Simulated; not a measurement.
# LaP: the structure under pressure, part 2 of 4

Aim: for LaP, follow the structure under pressure.

DFT PBE, scalar-relativistic, plane waves, PAW. The steps go on from the part before.

### Step 3. Relaxing cell and atoms: 25 GPa

Input file input.yaml:

```yaml
crystal:
  lattice:
    - [3.5538270156, 0.0, 0.0]
    - [0.0, 3.5538270156, 0.0]
    - [0.0, 0.0, 3.0562912334]
  atoms:
    - { symbol: La, position: [0.0, 0.0, 0.0] }
    - { symbol: P, position: [0.5, 0.5, 0.5] }
scf:
  occupations: { method: gaussian, width: 0.05 }
output:
  forces: true
  stress: true
  eigenvalues: true
kpoints:
  mp_grid: { grid: [12, 12, 14] }
hamiltonian:
  xc: pbe
relax:
  f_tol: 0.005
  max_steps: 60
  cell: { stress_tol: 0.03, p_target: 25.0 }
```

Command:

```sh
dft run input.yaml --threads 4 --pin off --max-ram 8192MiB --backend cpu --events-out ev --progress --plain --runs-dir out
```

Standard output:

```text
Warning: RAYON_NUM_THREADS=4 ignored (pool sized by the plan → 4); use --threads N
Engine: dft, x86_64-unknown-linux-gnu
Pseudopotentials: kind: paw
Pseudopotential: La, paw, valence charge 11, recommended cutoff 420 eV (normal), La.paw
Pseudopotential: P, paw, valence charge 5, recommended cutoff 420 eV (normal), P.paw
Functional definition: PBE
  parameter kappa = 0.804
  parameter beta = 0.06672455060314922
  exchange = pbe_x(kappa = kappa, mu = beta*pi^2/3)
  correlation = pbe_c(beta = beta)
Crystal: 2 atoms, lattice volume = 38.600 Å³
Basis set: ecut = 420 eV, 743 PW (Γ), exchange–correlation on 48×48×48 points (8 copies of the dense FFT grid, shifted against one another)
Bands: 12, of which v1, the nominal top of the filled ones, is band 8 counted from 1 (7 counted from 0)
Symmetry: 16 space group operations
Space group: P4/mmm (ITA 123), of the structure as read, at distance tolerance 3.4e-5 Å
k-points: 224 of 2016
Non-local potential: La, projectors of the file, l = 0: 3, l = 1: 2, l = 2: 2, l = 3: 3
Non-local potential: P, projectors of the file, l = 0: 2, l = 1: 2, l = 2: 2
PAW form: soft (Blöchl's): semilocal exchange-correlation on the pseudo side does not see the compensation charge
PAW one-centre angular grid: La, 590 points (default); XC on 64 Gauss nodes
PAW one-centre angular grid: P, 110 points (default); XC on 64 Gauss nodes
Initial density: superposition of atomic densities (neutral atoms: chi_scale 0, normalization atom), corrected by the library's trained network
Initial wavefunctions: pseudopotential atomic-orbital guess
Functional: x = pbe(κ = 0.804, μ = 0.2195149727645171), c = pbe(β = 0.06672455060314922)
SCF iter   1: F=—  HF=-7007.591053 eV  |F-HF|=—  |Δ(HF+E_count)|=         —  Δρ=4.55e-3  dr2=6.56e-3  ethr=1.77e-3  ⟨swp⟩=4.9  Hψ=14828  notcnv=0
preconditioner: auto → none  [metal: Δε(μ)=0.025 eV  Ē_g=11.389 eV  σ=0.050 eV  W_gap=0.26  n_scr=6 (ndim 8)  ℏωp=22.4 eV  f_vac=0.000  D(μ)=0.62/eV (n_scr^D=0)  sad-step TF]
SCF iter   2: F=—  HF=-7007.590628 eV  |F-HF|=—  |Δ(HF+E_count)|=   4.26e-4  Δρ=2.78e-3  dr2=2.59e-3  ethr=4.10e-5  ⟨swp⟩=2.1  Hψ=5777  notcnv=0  defer=4
SCF iter   3: F=—  HF=-7007.590843 eV  |F-HF|=—  |Δ(HF+E_count)|=   2.16e-4  Δρ=6.36e-4  dr2=3.58e-4  ethr=1.62e-5  ⟨swp⟩=2.9  Hψ=5261  notcnv=0  defer=4
SCF iter   4: F=—  HF=-7007.590765 eV  |F-HF|=—  |Δ(HF+E_count)|=   7.82e-5  Δρ=2.73e-4  dr2=4.09e-5  ethr=2.24e-6  ⟨swp⟩=2.1  Hψ=3830  notcnv=0  defer=4
SCF iter   5: F=—  HF=-7007.590789 eV  |F-HF|=—  |Δ(HF+E_count)|=   2.43e-5  Δρ=7.71e-5  dr2=1.70e-6  ethr=2.56e-7  ⟨swp⟩=2.0  Hψ=3362  notcnv=0  defer=4
SCF iter   6: F=-7007.590790 eV  HF=-7007.590790 eV  |F-HF|=1.12e-8  |Δ(HF+E_count)|=   8.38e-7  Δρ=1.15e-5  dr2=4.38e-8  ethr=6.25e-10  ⟨swp⟩=4.3  Hψ=13082  notcnv=0
SCF 1 converged in 6 iterations: F = -7007.590790 eV  dr2 = 4.38e-8
relax step   1: F+E_penalty+E_count = -7007.59079019 eV  Δ(F+E_penalty+E_count) = +0.000e0 eV  max|allowed force component| = 0.000e0 eV/Å  Δτ_max = 0.0000 Å  P = +22.889 GPa  Ω = 38.600 Å³  (6 SCF iters, dr2 threshold 1.00e-7 eV, accepted)
Crystal: 2 atoms, lattice volume = 36.848 Å³
Basis set: ecut = 420 eV, 695 PW (Γ), exchange–correlation on 48×48×48 points (8 copies of the dense FFT grid, shifted against one another)
Initial density: handed on by an earlier stage of this run
Initial wavefunctions: those handed on with the density
iter 1 solved again at ethr=9.87e-6 eV; its pass at ethr=3.10e-3 eV (dr2=1.58e-3 eV) is discarded
SCF iter   1: F=—  HF=-7007.297996 eV  |F-HF|=—  |Δ(HF+E_count)|=         —  Δρ=1.77e-3  dr2=1.50e-3  ethr=9.87e-6  ⟨swp⟩=1.2  Hψ=25254  notcnv=0
preconditioner: auto → none  [metal: Δε(μ)=0.039 eV  Ē_g=11.506 eV  σ=0.050 eV  W_gap=0.39  n_scr=6 (ndim 8)  ℏωp=22.9 eV  f_vac=0.000  D(μ)=0.64/eV (n_scr^D=0)]
SCF iter   2: F=—  HF=-7007.297613 eV  |F-HF|=—  |Δ(HF+E_count)|=   3.83e-4  Δρ=8.74e-4  dr2=4.26e-4  ethr=9.40e-6  ⟨swp⟩=2.5  Hψ=5014  notcnv=0
SCF iter   3: F=—  HF=-7007.297483 eV  |F-HF|=—  |Δ(HF+E_count)|=   1.31e-4  Δρ=4.58e-4  dr2=5.72e-5  ethr=2.66e-6  ⟨swp⟩=2.0  Hψ=4501  notcnv=0
SCF iter   4: F=—  HF=-7007.297478 eV  |F-HF|=—  |Δ(HF+E_count)|=   4.51e-6  Δρ=1.50e-4  dr2=5.42e-6  ethr=3.57e-7  ⟨swp⟩=2.4  Hψ=3815  notcnv=0
SCF iter   5: F=-7007.297477 eV  HF=-7007.297477 eV  |F-HF|=1.43e-8  |Δ(HF+E_count)|=   1.66e-6  Δρ=2.52e-5  dr2=1.32e-7  ethr=1.25e-9  ⟨swp⟩=4.7  Hψ=15185  notcnv=0
SCF 2 converged in 5 iterations: F = -7007.297477 eV  dr2 = 1.32e-7
relax step   2: F+E_penalty+E_count = -7007.29747676 eV  Δ(F+E_penalty+E_count) = +2.933e-1 eV  max|allowed force component| = 5.522e-30 eV/Å  Δτ_max = 0.0000 Å  P = +30.887 GPa  Ω = 36.848 Å³  energy of the carried Pulay correction = +1.588e-4 eV  (5 SCF iters, dr2 threshold 2.00e-7 eV, rejected (line search))
Crystal: 2 atoms, lattice volume = 38.127 Å³
iter 1 solved again at ethr=3.98e-6 eV; its pass at ethr=3.10e-3 eV (dr2=6.37e-4 eV) is discarded
SCF iter   1: F=—  HF=-7007.520766 eV  |F-HF|=—  |Δ(HF+E_count)|=         —  Δρ=1.22e-3  dr2=7.28e-4  ethr=3.98e-6  ⟨swp⟩=2.0  Hψ=26356  notcnv=0
preconditioner: auto → none  [metal: Δε(μ)=0.001 eV  Ē_g=11.407 eV  σ=0.050 eV  W_gap=0.01  n_scr=6 (ndim 8)  ℏωp=22.5 eV  f_vac=0.000  D(μ)=0.67/eV (n_scr^D=4)]
SCF iter   2: F=—  HF=-7007.520581 eV  |F-HF|=—  |Δ(HF+E_count)|=   1.84e-4  Δρ=6.16e-4  dr2=2.34e-4  ethr=3.98e-6  ⟨swp⟩=2.5  Hψ=4932  notcnv=0
SCF iter   3: F=—  HF=-7007.520511 eV  |F-HF|=—  |Δ(HF+E_count)|=   7.01e-5  Δρ=3.22e-4  dr2=3.16e-5  ethr=1.46e-6  ⟨swp⟩=2.0  Hψ=4203  notcnv=0
SCF iter   4: F=—  HF=-7007.520522 eV  |F-HF|=—  |Δ(HF+E_count)|=   1.02e-5  Δρ=1.12e-4  dr2=3.35e-6  ethr=1.97e-7  ⟨swp⟩=2.4  Hψ=3593  notcnv=0
SCF iter   5: F=—  HF=-7007.520521 eV  |F-HF|=—  |Δ(HF+E_count)|=   8.01e-7  Δρ=1.86e-5  dr2=8.39e-8  ethr=2.09e-8  ⟨swp⟩=2.6  Hψ=4063  notcnv=0
SCF iter   6: F=—  HF=-7007.520521 eV  |F-HF|=—  |Δ(HF+E_count)|=   1.68e-7  Δρ=2.05e-6  dr2=1.02e-9  ethr=5.25e-10  ⟨swp⟩=2.5  Hψ=4301  notcnv=0
SCF iter   7: F=—  HF=-7007.520521 eV  |F-HF|=—  |Δ(HF+E_count)|=  5.21e-10  Δρ=2.64e-7  dr2=2.08e-11  ethr=6.36e-12  ⟨swp⟩=2.4  Hψ=4396  notcnv=0
SCF iter   8: F=-7007.520521 eV  HF=-7007.520521 eV  |F-HF|=1.82e-12  |Δ(HF+E_count)|=  1.82e-12  Δρ=3.51e-8  dr2=1.63e-13  ethr=1.00e-12  ⟨swp⟩=6.0  Hψ=11361  notcnv=0
the search or the solves at the SCF's close seem to have found levels that the self-consistency loop had missed (the run counts 1). By its estimate they hold under 1e-12 electrons; where the run keeps them, the occupations were computed again with them
SCF 3 converged in 8 iterations: F = -7007.520521 eV  dr2 = 1.63e-13
relax step   3: F+E_penalty+E_count = -7007.52052057 eV  Δ(F+E_penalty+E_count) = +7.027e-2 eV  max|allowed force component| = 2.465e-31 eV/Å  Δτ_max = 0.0000 Å  P = +24.908 GPa  Ω = 38.127 Å³  energy of the carried Pulay correction = +4.230e-5 eV  (8 SCF iters, accepted)
Crystal: 2 atoms, lattice volume = 38.103 Å³
iter 1 solved again at ethr=7.99e-9 eV; its pass at ethr=3.10e-3 eV (dr2=1.28e-6 eV) is discarded
SCF iter   1: F=—  HF=-7007.516873 eV  |F-HF|=—  |Δ(HF+E_count)|=         —  Δρ=4.50e-5  dr2=1.36e-6  ethr=7.99e-9  ⟨swp⟩=2.0  Hψ=24067  notcnv=0
preconditioner: auto → none  [metal: Δε(μ)=0.013 eV  Ē_g=11.415 eV  σ=0.050 eV  W_gap=0.14  n_scr=6 (ndim 8)  ℏωp=22.5 eV  f_vac=0.000  D(μ)=0.67/eV (n_scr^D=4)]
SCF iter   2: F=—  HF=-7007.516895 eV  |F-HF|=—  |Δ(HF+E_count)|=   2.21e-5  Δρ=2.09e-5  dr2=3.02e-7  ethr=7.99e-9  ⟨swp⟩=2.1  Hψ=3665  notcnv=0
SCF iter   3: F=—  HF=-7007.516895 eV  |F-HF|=—  |Δ(HF+E_count)|=   7.42e-8  Δρ=7.84e-6  dr2=3.03e-8  ethr=1.89e-9  ⟨swp⟩=2.1  Hψ=3724  notcnv=0
SCF iter   4: F=-7007.516895 eV  HF=-7007.516895 eV  |F-HF|=1.84e-9  |Δ(HF+E_count)|=   9.22e-9  Δρ=3.14e-6  dr2=2.77e-9  ethr=1.35e-10  ⟨swp⟩=4.8  Hψ=11547  notcnv=0
SCF 4 converged in 4 iterations: F = -7007.516895 eV  dr2 = 2.77e-9
relax step   4: F+E_penalty+E_count = -7007.51689489 eV  Δ(F+E_penalty+E_count) = +3.626e-3 eV  max|allowed force component| = 1.282e-30 eV/Å  Δτ_max = 0.0000 Å  P = +25.005 GPa  Ω = 38.103 Å³  energy of the carried Pulay correction = +4.435e-5 eV  (4 SCF iters, dr2 threshold 2.15e-8 eV, accepted)
Initial wavefunctions: pseudopotential atomic-orbital guess (no wavefunctions were taken with the density)
iter 1 solved again at ethr=2.97e-8 eV; its pass at ethr=3.10e-3 eV (dr2=4.74e-6 eV) is discarded
SCF iter   1: F=—  HF=-7007.516830 eV  |F-HF|=—  |Δ(HF+E_count)|=         —  Δρ=8.65e-6  dr2=5.81e-9  ethr=2.97e-8  ⟨swp⟩=3.2  Hψ=22885  notcnv=0
preconditioner: auto → none  [metal: Δε(μ)=0.012 eV  Ē_g=11.415 eV  σ=0.050 eV  W_gap=0.14  n_scr=6 (ndim 8)  ℏωp=22.5 eV  f_vac=0.000  D(μ)=0.67/eV (n_scr^D=4)]
SCF iter   2: F=—  HF=-7007.516853 eV  |F-HF|=—  |Δ(HF+E_count)|=   2.28e-5  Δρ=4.25e-6  dr2=1.72e-9  ethr=3.63e-11  ⟨swp⟩=2.8  Hψ=4828  notcnv=0
SCF iter   3: F=—  HF=-7007.516853 eV  |F-HF|=—  |Δ(HF+E_count)|=   3.58e-9  Δρ=2.08e-6  dr2=9.89e-10  ethr=1.08e-11  ⟨swp⟩=2.3  Hψ=3979  notcnv=0
SCF iter   4: F=—  HF=-7007.516853 eV  |F-HF|=—  |Δ(HF+E_count)|=  7.20e-10  Δρ=2.03e-7  dr2=7.83e-12  ethr=6.18e-12  ⟨swp⟩=2.3  Hψ=3930  notcnv=0
SCF iter   5: F=-7007.516853 eV  HF=-7007.516853 eV  |F-HF|=9.09e-13  |Δ(HF+E_count)|=  5.46e-12  Δρ=7.62e-8  dr2=5.71e-13  ethr=1.00e-12  ⟨swp⟩=6.2  Hψ=12377  notcnv=0
SCF 5 converged in 5 iterations: F = -7007.516853 eV  dr2 = 5.71e-13
relax step   5: F+E_penalty+E_count = -7007.51685272 eV  Δ(F+E_penalty+E_count) = +4.218e-5 eV  max|allowed force component| = 1.035e-30 eV/Å  Δτ_max = 0.0000 Å  P = +25.004 GPa  Ω = 38.103 Å³  stress off target by 1.55e-2 GPa  SCF on the basis re-selected at this cell (its energy is not comparable with the rows above)  (5 SCF iters)
basis re-selected at this cell: Δ(F+E_penalty+E_count) = +4.218e-5 eV, ΔP = -0.001 GPa vs the last step (what re-selecting the basis moved, of the pressure what is left beyond the Pulay correction that the steps carried, after the strain that the cell walked since its last selection, with what the two solves' SCF thresholds leave and, on support functions, any second-order correction that the steps lacked; it is no measure of the basis error at this ecutwfc). This SCF's stress stands 1.55e-2 GPa from its target on what of the cell is left free (relax.cell.stress_tol is 3.00e-2 GPa) and its largest allowed force component is 1.04e-30 eV/Å (relax.f_tol is 5.00e-3 eV/Å): within both
SCF converged after 5 iterations
Free energy (F): -7007.516853 eV
Harris-Foulkes:  -7007.516853 eV  (|F-HF|=9.09e-13)
Internal energy: -7007.516009 eV  (E = F + TS)
E sigma→0 (E₀):  -7007.516431 eV
Entropy (-TS):   -0.000843 eV (-0.422 meV/atom)
Fermi energy:    15.258773 eV
--- Per-component energies (eV) ---
  E_band       = 48.292523
  E_kinetic    = 274.197320
  E_local      = -224.805764  (includes V_loc(G=0)·N_el)
  E_nonlocal   = 131.597489
  E_hartree    = 77.418766
  E_xc         = -205.927065
  E_vxc        = -215.256501  (∫ρ·V_xc dr)
  E_paw        = -5987.169488  (= ΣΔE_a)
  E_vpaw       = -72.277556  (= ΣTr[D̂ρ^β])
  E_aug_tail   = 0.000003  (compensation charges beyond the density's cutoff)
  E_ewald      = -1072.827270
  E_smearing   = -0.000843  (= −TS)
  E_closure    = 0.000000  (closes the sum)
  Σ components = -7007.516853   (vs F -7007.516853, Δ=0.00e0)
--- Forces (eV/Å), atoms counted from 1 ---
  atom   1  La    -0.00000000    -0.00000000     0.00000000
  atom   2  P      0.00000000     0.00000000     0.00000000
  max |Σ_I F_I| component: 1.08e-30 eV/Å
--- Stress (GPa, compression-positive) ---
       24.998143      -0.000000       0.000000
       -0.000000      24.998143       0.000000
        0.000000       0.000000      25.015537
  P = ⅓ Tr σ = 25.0039 GPa (250.039 kbar)
--- Band table (eV; the first three rows and the last of 224) ---
  k-point 0: bands = ["-17.2028", "-0.4897", "-0.4897", "0.7518", "3.8799", "13.2713", "13.7863", "14.8225", "14.8225", "16.6008", "17.7582", "17.7582"]
  k-point 1: bands = ["-17.1759", "-0.4634", "-0.4634", "0.4657", "4.0345", "13.3356", "13.9938", "14.7680", "14.7680", "16.3358", "17.7447", "17.7447"]
  k-point 2: bands = ["-17.0994", "-0.3886", "-0.3886", "-0.2269", "4.4022", "13.5267", "14.1215", "14.5919", "14.5919", "16.1156", "17.7168", "17.7168"]
  k-point 223: bands = ["-16.3340", "-2.3514", "-0.9815", "-0.9815", "6.6728", "9.6576", "9.8648", "9.8648", "17.9115", "18.1756", "18.1756", "18.3792"]
--- Relaxed structure (4 steps of the walk, 3 accepted, 1 SCFs on fresh bases) ---
  F+E_penalty+E_count = -7007.51685272 eV   max|allowed force component| = 1.035e-30 eV/Å   (the final SCF, on the basis selected at the relaxed cell)
  cell:  # Å, volume = 38.1034 Å³
    - [3.5340032594218256, -4.050459843279402e-34, 0.0]
    - [-4.050459843279402e-34, 3.5340032594218256, 0.0]
    - [0.0, 0.0, 3.0509096171853005]
  atoms:
    - { symbol: La, position: [-1.8523041036350016e-37, -4.233837951165718e-37, 0.0] }
    - { symbol: P, position: [0.5, 0.5, 0.49999999999999994] }
```

Run time: 30 s. Hardware: 4 threads of Intel Xeon Platinum 8488C (Sapphire Rapids), shared host; peak memory 0.59 GiB.

Relaxation path:

```
step  energy from step 1 (eV/cell)  largest force component (eV/Å)  pressure (GPa)  volume (Å³)
   1                        0.0000                          0.0000           22.89        38.60
   2                        0.2933                          0.0000           30.89        36.85
   3                        0.0703                          0.0000           24.91        38.13
   4                        0.0739                          0.0000           25.00        38.10
   5                        0.0739                          0.0000           25.00        38.10
```

Step 1 is the start. Step 5 repeats the geometry before it on a plane-wave basis chosen anew for that cell, so its energy need not be comparable with the rows above. Step 2 was tried and not accepted.

«Before» is this run's own start.

|  | before | after | change |
| --- | --- | --- | --- |
| a (Å) | 3.554 | 3.534 | -0.6 % |
| b (Å) | 3.554 | 3.534 | -0.6 % |
| c (Å) | 3.056 | 3.051 | -0.2 % |
| volume (Å³/atom) | 19.30 | 19.05 | -1.3 % |
| shortest distance (Å) | 2.941 | 2.928 | -0.5 % |
| space group (0.01 Å) | P4/mmm | P4/mmm | same |

The run keeps the 16 symmetry operations of the start, so it could not have lowered the symmetry.

[end of part 2 of 4]
